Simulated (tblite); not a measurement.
# C4H13OPSi2: the cost of one run

Programs: tblite 0.8.0 and PySCF 2.14.0, with density-fitted response routines of our own. Each step states its level of theory. These are calculated values for one molecule, in the gas phase or a continuum, unless marked as measured. Atoms count from 0, in the outputs and in this text.

## 1. Starting geometry

21 atoms, charge 0, multiplicity 1; geometry from: force field or distance geometry start.

Bonds of the start (Å): O0–C1 1.43, C1–P2 1.82, P2–C3 1.85, C3–C4 1.56, C4–Si5 1.94, C4–C6 1.57, C6–Si7 1.92, C6–P2 1.87, O0–H8 0.97, C1–H9 1.10, C1–H10 1.10, C3–H11 1.11, C3–H12 1.08, C4–H13 1.11, Si5–H14 1.48, Si5–H15 1.49, Si5–H16 1.49, C6–H17 1.10, Si7–H18 1.48, Si7–H19 1.48, Si7–H20 1.49.

## 2. Geometry optimisation with GFN2-xTB

Job settings and geometry (Å):

```
{"job": {"kind": "relax", "xc": "GFN2-xTB", "basis": "xTB"}, "charge": 0, "multiplicity": 1}
O      2.983700    -0.647700     1.368700
C      2.004300    -1.418900     0.668600
P      1.303600    -0.592900    -0.794400
C     -0.337300    -1.431700    -0.950700
C     -1.005200    -0.027400    -0.896500
Si    -2.782400    -0.048200    -0.116400
C      0.106100     0.587200     0.022600
Si     0.496200     2.449500    -0.208800
H      3.493600    -0.205000     0.673400
H      1.234300    -1.703200     1.407500
H      2.496100    -2.350400     0.356900
H     -0.531300    -2.105800    -0.092700
H     -0.439000    -1.983400    -1.873100
H     -1.080500     0.434600    -1.902700
H     -3.709900    -0.809600    -0.974900
H     -3.281000     1.342800     0.042400
H     -2.720000    -0.679700     1.229800
H      0.011100     0.328600     1.089100
H      1.770600     2.817900     0.447600
H     -0.591700     3.261700     0.392700
H      0.569600     2.798600    -1.651200
```

The run is started by

```bash
OMP_NUM_THREADS=1 python probes_run.py task.json out
```

One launch serves the whole session: the jobs run in the order shown.

Q: Estimate the wall time and peak memory of this first job on 1 thread of AMD EPYC 9R14, shared host.

About 1.8 s, with a peak of 0.18 GiB.
